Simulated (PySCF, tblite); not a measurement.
# C₆H₁₃B₂FSi: geometry, infrared bands and NMR shifts

Wanted: the infrared bands and NMR shifts of C₆H₁₃B₂FSi (`CB(C)[Si@@H](BF)[C@@H]1C=C1C`), by calculation.

The runs use tblite 0.8.0 and PySCF 2.14.0, with density-fitted response routines of our own; the level of theory stands in each step. All values are computed, except where a source is named. Atoms are numbered from 0 throughout.

**1. The starting structure**

23 atoms, charge 0, multiplicity 1; geometry from: force field or distance geometry start.

Bonds of the start (Å): C0–B1 1.59, B1–C2 1.62, B1–Si3 1.91, Si3–B4 1.94, B4–F5 1.43, Si3–C6 1.83, C6–C7 1.49, C7–C8 1.32, C8–C9 1.50, C8–C6 1.48, C0–H10 1.10, C0–H11 1.12, C0–H12 1.10, C2–H13 1.11, C2–H14 1.09, C2–H15 1.10, Si3–H16 1.48, B4–H17 1.18, C6–H18 1.13, C7–H19 1.07, C9–H20 1.10, C9–H21 1.11, C9–H22 1.13.

**2. Optimising the geometry with GFN2-xTB**

Job settings and geometry (Å):

```
{"job": {"kind": "relax", "xc": "GFN2-xTB", "basis": "xTB"}, "charge": 0, "multiplicity": 1}
C      1.213000     1.105200    -1.267100
B      1.221100    -0.296000    -0.515100
C      2.630600    -1.086500    -0.634800
Si     0.317700    -0.506100     1.159700
B      0.940800     0.865900     2.382900
F      2.108500     1.604500     2.033700
C     -1.510300    -0.438500     1.107700
C     -2.142400    -1.525200     0.309900
C     -2.264400    -0.290700    -0.152800
C     -2.777600     0.676100    -1.173200
H      2.234100     1.388700    -1.558900
H      0.804200     1.863500    -0.556700
H      0.612400     1.024400    -2.184400
H      3.439400    -0.345900    -0.467800
H      2.666700    -1.903600     0.092000
H      2.679400    -1.497000    -1.656100
H      0.702700    -1.803700     1.754800
H      0.200300     1.209200     3.229100
H     -2.021200    -0.179200     2.078600
H     -2.329200    -2.579100     0.232600
H     -1.934900     0.979500    -1.812500
H     -3.582400     0.208600    -1.775700
H     -3.213300     1.552700    -0.615900
```

The run is started by

```
> OMP_NUM_THREADS=1 python probes_run.py task.json out
```

The driver reads the jobs from task.json and runs them one after another.

Output:

```text
step      E/eV     max force
  0    -769.17982    2.889
  1    -769.57809    1.311
  2    -769.69560    1.553
  3    -769.76648    1.246
  4    -769.82896    0.546
  5    -769.86891    0.485
  6    -769.92332    0.472
  7    -769.94274    0.403
  8    -769.96904    0.335
  9    -769.98780    0.314
 10    -770.00362    0.243
 11    -770.01494    0.299
 12    -770.02678    0.300
 13    -770.03876    0.228
 14    -770.04937    0.220
 15    -770.05717    0.205
 16    -770.06338    0.186
 17    -770.06868    0.156
 18    -770.07276    0.143
 19    -770.07584    0.103
 20    -770.07852    0.106
 21    -770.08102    0.115
 22    -770.08313    0.131
 23    -770.08485    0.129
 24    -770.08639    0.119
 25    -770.08790    0.108
 26    -770.08935    0.088
 27    -770.09067    0.085
 28    -770.09197    0.097
 29    -770.09338    0.103
 30    -770.09486    0.098
 31    -770.09637    0.102
 32    -770.09804    0.102
 33    -770.09998    0.146
 34    -770.10215    0.180
 35    -770.10433    0.166
 36    -770.10632    0.115
 37    -770.10821    0.100
 38    -770.11032    0.135
 39    -770.11254    0.140
 40    -770.11438    0.115
 41    -770.11576    0.079
 42    -770.11693    0.089
 43    -770.11816    0.134
 44    -770.11963    0.131
 45    -770.12107    0.091
 46    -770.12225    0.077
 47    -770.12329    0.097
 48    -770.12439    0.128
 49    -770.12555    0.108
 50    -770.12663    0.068
 51    -770.12746    0.065
 52    -770.12813    0.063
 53    -770.12879    0.067
 54    -770.12956    0.078
 55    -770.13046    0.079
 56    -770.13139    0.071
 57    -770.13215    0.061
 58    -770.13262    0.052
 59    -770.13297    0.059
 60    -770.13320    0.045
 61    -770.13348    0.029
 62    -770.13364    0.031
 63    -770.13394    0.049
 64    -770.13428    0.064
 65    -770.13479    0.069
 66    -770.13533    0.065
 67    -770.13581    0.041
 68    -770.13618    0.047
 69    -770.13656    0.050
 70    -770.13705    0.074
 71    -770.13762    0.069
 72    -770.13809    0.049
 73    -770.13845    0.051
 74    -770.13880    0.049
 75    -770.13921    0.050
 76    -770.13964    0.051
 77    -770.14002    0.042
 78    -770.14040    0.044
 79    -770.14091    0.077
 80    -770.14166    0.094
 81    -770.14240    0.077
 82    -770.14317    0.085
 83    -770.14382    0.062
 84    -770.14463    0.065
 85    -770.14508    0.063
 86    -770.14584    0.068
 87    -770.14630    0.059
 88    -770.14682    0.055
 89    -770.14737    0.070
 90    -770.14793    0.057
 91    -770.14825    0.038
 92    -770.14838    0.046
 93    -770.14860    0.037
 94    -770.14886    0.030
 95    -770.14924    0.045
 96    -770.14975    0.054
 97    -770.15035    0.055
 98    -770.15104    0.054
 99    -770.15173    0.058
100    -770.15239    0.051
101    -770.15286    0.068
102    -770.15350    0.081
103    -770.15415    0.062
104    -770.15548    0.075
105    -770.15588    0.056
106    -770.15649    0.057
107    -770.15725    0.121
108    -770.15769    0.119
109    -770.15813    0.052
110    -770.15872    0.052
111    -770.15905    0.069
112    -770.15945    0.114
113    -770.16043    0.084
114    -770.16122    0.076
115    -770.16283    0.083
116    -770.16345    0.058
117    -770.16449    0.069
118    -770.16468    0.074
119    -770.16497    0.026
120    -770.16510    0.032
121    -770.16535    0.045
122    -770.16554    0.049
123    -770.16580    0.041
124    -770.16612    0.041
125    -770.16657    0.049
126    -770.16709    0.046
127    -770.16757    0.057
128    -770.16797    0.036
129    -770.16823    0.100
130    -770.16870    0.047
131    -770.16916    0.040
132    -770.17010    0.055
133    -770.17071    0.084
134    -770.17161    0.057
135    -770.17254    0.063
136    -770.16911    0.423
137    -770.17355    0.061
138    -770.17406    0.058
139    -770.17515    0.151
140    -770.17563    0.041
141    -770.17597    0.033
142    -770.17675    0.043
143    -770.17702    0.041
144    -770.17730    0.037
145    -770.17751    0.032
146    -770.17777    0.031
147    -770.17812    0.041
148    -770.17849    0.076
149    -770.17884    0.049
150    -770.17913    0.043
151    -770.17939    0.041
152    -770.17954    0.034
153    -770.17973    0.029
154    -770.17989    0.023
155    -770.17999    0.023
156    -770.18017    0.030
157    -770.18036    0.041
158    -770.18064    0.037
159    -770.18096    0.052
160    -770.18149    0.048
161    -770.18191    0.063
162    -770.18241    0.058
163    -770.18273    0.098
164    -770.18321    0.044
165    -770.18375    0.045
166    -770.18426    0.066
167    -770.18477    0.050
168    -770.18514    0.043
169    -770.18531    0.048
170    -770.18546    0.056
171    -770.18563    0.031
172    -770.18587    0.026
173    -770.18600    0.022
174    -770.18627    0.024
175    -770.18651    0.027
176    -770.18674    0.032
177    -770.18691    0.074
178    -770.18699    0.030
179    -770.18718    0.041
180    -770.18730    0.035
181    -770.18742    0.032
182    -770.18756    0.026
183    -770.18784    0.028
184    -770.18813    0.030
185    -770.18840    0.033
186    -770.18866    0.041
187    -770.18897    0.052
188    -770.18930    0.053
189    -770.18965    0.039
190    -770.18994    0.032
191    -770.19019    0.031
192    -770.19047    0.029
193    -770.19071    0.041
194    -770.19093    0.036
195    -770.19117    0.032
196    -770.19146    0.027
197    -770.19171    0.028
198    -770.19199    0.044
199    -770.19230    0.052
200    -770.19266    0.055
201    -770.19304    0.038
202    -770.19339    0.038
203    -770.19368    0.035
204    -770.19395    0.031
205    -770.19413    0.039
206    -770.19428    0.031
207    -770.19438    0.032
208    -770.19448    0.022
209    -770.19459    0.024
210    -770.19473    0.022
211    -770.19490    0.029
212    -770.19512    0.028
213    -770.19546    0.035
214    -770.19595    0.053
215    -770.19647    0.075
216    -770.19673    0.071
217    -770.19717    0.055
218    -770.19743    0.047
219    -770.19786    0.044
220    -770.19824    0.060
221    -770.19877    0.072
222    -770.19918    0.054
223    -770.19962    0.038
224    -770.19991    0.037
225    -770.20038    0.040
226    -770.20060    0.031
227    -770.20080    0.028
228    -770.20097    0.025
229    -770.20118    0.035
230    -770.20135    0.032
231    -770.20147    0.022
232    -770.20156    0.019
233    -770.20162    0.016
234    -770.20169    0.017
235    -770.20173    0.021
236    -770.20177    0.015
237    -770.20180    0.015
238    -770.20183    0.011
239    -770.20185    0.009
```

Step by step: (not every step is listed)

```
step  energy from step 0 (eV)  largest force (eV/Å)
   0                   0.0000                2.8891
   1                  -0.3983                1.3112
   2                  -0.5158                1.5532
   3                  -0.5867                1.2456
   4                  -0.6491                0.5458
   5                  -0.6891                0.4848
   6                  -0.7435                0.4723
   7                  -0.7629                0.4027
   8                  -0.7892                0.3352
  30                  -0.9150                0.0977
  52                  -0.9483                0.0632
  74                  -0.9590                0.0494
  96                  -0.9699                0.0539
 118                  -0.9849                0.0741
 140                  -0.9958                0.0405
 162                  -1.0026                0.0578
 184                  -1.0083                0.0297
 206                  -1.0145                0.0311
 228                  -1.0212                0.0252
 234                  -1.0219                0.0170
 235                  -1.0219                0.0209
 236                  -1.0220                0.0152
 237                  -1.0220                0.0154
 238                  -1.0220                0.0107
 239                  -1.0220                0.0087
```

Close pairs (by a distance rule), those that changed most:

```
  bond  before (Å)  after (Å)  change (Å)
 B4–F5       1.425      1.321      -0.104
Si3–C6       1.830      1.914      +0.084
B1–Si3       1.914      1.977      +0.063
 B1–C2       1.620      1.573      -0.047
Si3–B4       1.941      1.979      +0.038
C9–H22       1.126      1.091      -0.036
 C6–C8       1.476      1.512      +0.035
C6–H18       1.127      1.093      -0.035
```

The end geometry stands in the next job.

**3. Vibrational analysis with GFN2-xTB**

Job settings and geometry (Å):

```
{"job": {"kind": "ir", "xc": "GFN2-xTB", "basis": "xTB"}, "charge": 0, "multiplicity": 1}
C      1.061262     0.638221    -1.548105
B      1.530471    -0.306605    -0.375344
C      2.764537    -1.260344    -0.582292
Si     0.501931    -0.336299     1.313282
B      0.508657     1.426677     2.212563
F      1.406233     1.693885     3.144738
C     -1.306113    -0.852144     0.957020
C     -1.753170    -1.426112    -0.371852
C     -2.120920    -0.205025    -0.139432
C     -2.795621     1.044218    -0.499518
H      1.716780     0.648440    -2.417358
H      0.943036     1.668934    -1.212442
H      0.071719     0.328192    -1.888738
H      3.388930    -1.346332     0.305302
H      2.382737    -2.266688    -0.765218
H      3.404882    -1.007674    -1.425646
H      0.968543    -1.399567     2.243565
H     -0.186304     2.348998     1.958768
H     -1.867425    -1.184328     1.833728
H     -1.727272    -2.290731    -0.987409
H     -2.073500     1.861190    -0.515300
H     -3.270483     0.964761    -1.476662
H     -3.553663     1.285318     0.246429
```

Output:

```text
mode    cm-1     km/mol
  1       9.0      0.24
  2      25.3      0.05
  3      35.7      1.60
  4      35.8      0.23
  5      69.6      0.52
  6      77.6      1.50
  7      88.5      0.94
  8      99.8      0.78
  9     114.5      0.13
 10     146.5      1.42
 11     226.9      2.97
 12     248.7      0.41
 13     264.2      0.19
 14     300.1      1.12
 15     303.7      2.96
 16     358.5      2.20
 17     411.6     11.85
 18     516.3      8.09
 19     571.1     48.71
 20     610.5     14.14
 21     634.5      9.54
 22     657.1     60.30
 23     670.4      4.17
 24     677.3     66.24
 25     714.8      7.99
 26     726.0     80.72
 27     814.9     18.29
 28     860.6     64.46
 29     880.2      1.88
 30     916.4      3.80
 31     996.3      8.02
 32    1014.0     10.67
 33    1038.3     10.87
 34    1068.9     45.32
 35    1073.2      6.88
 36    1101.4    131.92
 37    1114.6    103.71
 38    1199.9     10.12
 39    1240.2    349.09
 40    1277.3     38.62
 41    1380.1     47.10
 42    1387.1      4.84
 43    1389.7      6.61
 44    1461.0      5.63
 45    1467.9      5.88
 46    1476.1      3.19
 47    1487.1      2.56
 48    1490.8      1.61
 49    1498.8      2.54
 50    1900.2     20.41
 51    2063.2    435.34
 52    2533.8    149.60
 53    2896.4     91.57
 54    2983.2      1.67
 55    2985.5     28.77
 56    2989.9     21.21
 57    3001.1     20.61
 58    3003.0     20.75
 59    3012.8     30.98
 60    3015.0     12.55
 61    3019.3     85.24
 62    3023.2     13.90
 63    3229.2     11.08
```

The strongest bands and the atoms that carry them (share of the mass-weighted mode):

```
cm⁻¹  km/mol                                 atoms
 726    80.7           C6 29 %, H16 27 %, Si3 23 %
1101   131.9  B1 50 %, H10 12 %, C0 10 %, H15 10 %
1115   103.7                      B1 68 %, C2 13 %
1240   349.1                      B4 63 %, F5 24 %
2063   435.3                              H16 97 %
2534   149.6                              H17 92 %
2896    91.6                              H18 93 %
3019    85.2                    H10 62 %, H15 23 %
```

**4. Shielding tensors: PBE0/pcSseg-1**

Settings changed since step 3:

```diff
@@ -1,2 +1,2 @@
-{"job": {"kind": "ir", "xc": "GFN2-xTB", "basis": "xTB"}, "charge": 0, "multiplicity": 1}
+{"job": {"kind": "nmr", "xc": "PBE0", "basis": "pcSseg-1"}, "charge": 0, "multiplicity": 1}
 C      1.061262     0.638221    -1.548105
```

Method: GIAO PBE0/pcSseg-1 NMR shielding, non-relativistic, gas phase.

Output:

```text
coarse grid: 19464 points
cycle   1  E = -674.6514372640  dE =  1.040e+00  |g| = 6.474e-01  |ddm| = 4.310e+00
cycle   2  E = -674.6045727820  dE =  4.686e-02  |g| = 8.486e-01  |ddm| = 1.326e+00
cycle   3  E = -674.7457570720  dE = -1.412e-01  |g| = 1.065e-01  |ddm| = 8.035e-01
cycle   4  E = -674.7476749129  dE = -1.918e-03  |g| = 3.450e-02  |ddm| = 1.048e-01
cycle   5  E = -674.7478922270  dE = -2.173e-04  |g| = 1.199e-02  |ddm| = 4.210e-02
cycle   6  E = -674.7479246509  dE = -3.242e-05  |g| = 4.623e-03  |ddm| = 1.522e-02
cycle   7  E = -674.7479296575  dE = -5.007e-06  |g| = 1.145e-03  |ddm| = 6.189e-03
final grid: 183032 points
cycle   8  E = -674.8079983706  dE = -6.522e-05  |g| = 9.111e-03  |ddm| = 4.288e-02
cycle   9  E = -674.8079922220  dE =  6.149e-06  |g| = 1.032e-02  |ddm| = 2.058e-02
cycle  10  E = -674.8080201707  dE = -2.795e-05  |g| = 9.209e-04  |ddm| = 1.185e-02
cycle  11  E = -674.8080203756  dE = -2.049e-07  |g| = 3.668e-04  |ddm| = 1.598e-03
cycle  12  E = -674.8080204050  dE = -2.936e-08  |g| = 1.371e-04  |ddm| = 4.671e-04
cycle  13  E = -674.8080204097  dE = -4.751e-09  |g| = 2.609e-05  |ddm| = 1.581e-04
cycle  14  E = -674.8080204099  dE = -1.598e-10  |g| = 8.549e-06  |ddm| = 3.689e-05
converged SCF energy = -674.8080204099

GIAO shielding tensors (ppm)
atom      isotropic    diamagn.    paramagn.     s11        s22        s33       span
  0 C      160.170     255.529     -95.358    131.712    171.130    177.670     45.958
  1 B       -8.374     194.737    -203.112    -86.000    -68.182    129.059    215.059
  2 C      159.872     252.184     -92.312    133.449    165.035    181.131     47.682
  3 Si     416.800     882.905    -466.105    391.996    410.982    447.421     55.424
  4 B       22.192     194.234    -172.041    -75.578     58.190     83.966    159.544
  5 F       96.196     462.652    -366.456   -187.679    -58.944    535.211    722.890
  6 C      180.261     247.355     -67.094    134.860    155.849    250.074    115.214
  7 C       76.036     256.119    -180.083    -67.371    121.661    173.818    241.189
  8 C       54.819     265.456    -210.637    -94.319     84.490    174.286    268.606
  9 C      170.763     248.310     -77.547    154.722    172.614    184.954     30.232
 10 H       30.199      31.758      -1.559     26.685     28.791     35.121      8.436
 11 H       30.506      33.188      -2.683     26.331     30.788     34.398      8.067
 12 H       30.614      34.260      -3.645     26.115     29.708     36.020      9.906
 13 H       29.823      30.078      -0.256     25.823     29.640     34.006      8.183
 14 H       30.676      30.680      -0.004     27.705     29.350     34.974      7.269
 15 H       30.260      30.266      -0.006     26.695     29.268     34.818      8.123
 16 H       27.808      31.171      -3.363     25.243     25.909     32.272      7.029
 17 H       24.840      30.892      -6.052     21.783     24.113     28.624      6.841
 18 H       30.767      31.400      -0.633     23.425     27.705     41.172     17.748
 19 H       25.244      35.115      -9.871     20.760     26.467     28.504      7.744
 20 H       29.125      32.126      -3.000     25.068     27.920     34.389      9.321
 21 H       29.002      27.460       1.542     24.721     27.231     35.054     10.333
 22 H       29.226      27.110       2.116     25.118     26.452     36.109     10.991
```

Run time: 4.8 min. Hardware: 1 thread of Intel Xeon at 2.50GHz, shared host; peak memory 1.1 GiB.

The references, computed at this level on geometries of the same kind, shield at (ppm): 1H TMS 31.72, 13C TMS 186.9, 29Si TMS 349.2, 19F CFCl3 170.9, 11B BF3·OEt2 100.1. Their shielding less the atom's gives the shift. The references are single molecules in the gas phase, so shifts against H2O, NH3, PH3, H3PO4 or CFCl3 are not on the usual liquid scales and can be off by tens of ppm. Atoms listed in one row are averaged.

```
                       atoms                               environment  σ (ppm)  δ (ppm)  δ scaled to CDCl3
                          C8           fully substituted alkene carbon     54.8    132.1              127.0
                          C7                                 alkene CH     76.0    110.9              106.3
                      C0, C2                 methyl carbon bonded to B    160.0     26.9               24.3
                          C9                     allylic methyl carbon    170.8     16.2               13.9
                          C6                three-membered-ring carbon    180.3      6.7                4.6
                         H17       hydrogen on a boron bonded to F, Si    24.84     6.88                  –
                         H19                  hydrogen on an alkene CH    25.24     6.47               6.21
                         H16    hydrogen on a silicon bonded to C, 2 B    27.81     3.91                  –
               H20, H21, H22      hydrogen on an allylic methyl carbon    29.12     2.60               2.56
H10, H11, H12, H13, H14, H15   hydrogen on a methyl carbon bonded to B    30.35     1.37               1.40
                         H18  hydrogen on a three-membered-ring carbon    30.77     0.95               1.00
                          B1                   boron bonded to 2 C, Si     -8.4    108.4                  –
                          B4                  boron bonded to F, Si, H     22.2     77.9                  –
                         Si3               silicon bonded to C, 2 B, H    416.8    -67.6                  –
                          F5                      fluorine bonded to B     96.2     74.7                  –
```

The scaled column applies a straight-line fit of computed shieldings to shifts measured in CDCl3, and one for carbons that bear F (root-mean-square error 0.16 ppm for H, 1.9 ppm for C).

The run also stored atomic charges by several schemes (e):

```
 atoms  Mulliken    IAO  Hirshfeld  ESP fit
C0, C2     -0.51  -0.56      -0.20    -0.71
    B1      0.10   0.11       0.14     0.68
   Si3      0.42   0.51       0.18    -0.19
    B4      0.34   0.17       0.15     0.50
    F5     -0.27  -0.29      -0.13    -0.27
    C6     -0.42  -0.37      -0.14    -0.03
    C7     -0.15  -0.19      -0.06    -0.37
    C8     -0.11   0.04       0.02     0.18
    C9     -0.18  -0.43      -0.10    -0.55
```

Mayer bond orders: C0–B1 1.04, B1–C2 1.08, B1–Si3 0.92, Si3–B4 0.96, B4–F5 1.14, Si3–C6 0.85, C6–C7 0.91, C7–C8 1.70, C8–C9 1.11, C8–C6 0.88.

Ring of atoms C6, C7, C8: NICS(0) -29.4, NICS(1) -5.8, NICS(1)zz -14.8 ppm (means of both faces).

In rings of three or four atoms NICS is ruled by the nearby σ bonds, so it says little on aromaticity.

**5. Results**

```
                                                               quantity                                   value
                              strongest single infrared mode (GFN2-xTB)                   2063 cm⁻¹, 435 km/mol
                                           zero-point energy (GFN2-xTB)                          108.5 kcal/mol
13C shifts against TMS (PBE0/pcSseg-1, means over atoms taken as alike)       132.1, 110.9, 26.9, 16.2, 6.7 ppm
 1H shifts against TMS (PBE0/pcSseg-1, means over atoms taken as alike)  6.88, 6.47, 3.91, 2.60, 1.37, 0.95 ppm
                            11B shifts against BF3·OEt2 (PBE0/pcSseg-1)                         108.4, 77.9 ppm
                                29Si shifts against TMS (PBE0/pcSseg-1)                               -67.6 ppm
                               19F shifts against CFCl3 (PBE0/pcSseg-1)                                74.7 ppm
```

Over 239 steps the energy fell by 1.022 eV; of the close pairs, B4–F5 changed most, 1.425 to 1.321 Å. All 63 modes are real, so the xTB geometry is a minimum. The strongest single mode, at 2063 cm⁻¹, moves mainly H16. GFN2-xTB is a fitted tight-binding method: band positions and strengths are rough. Its intensities can rank the bands wrongly. At PBE0/pcSseg-1: Shielding is most anisotropic at F5 (span 723 ppm, paramagnetic term -366 ppm).
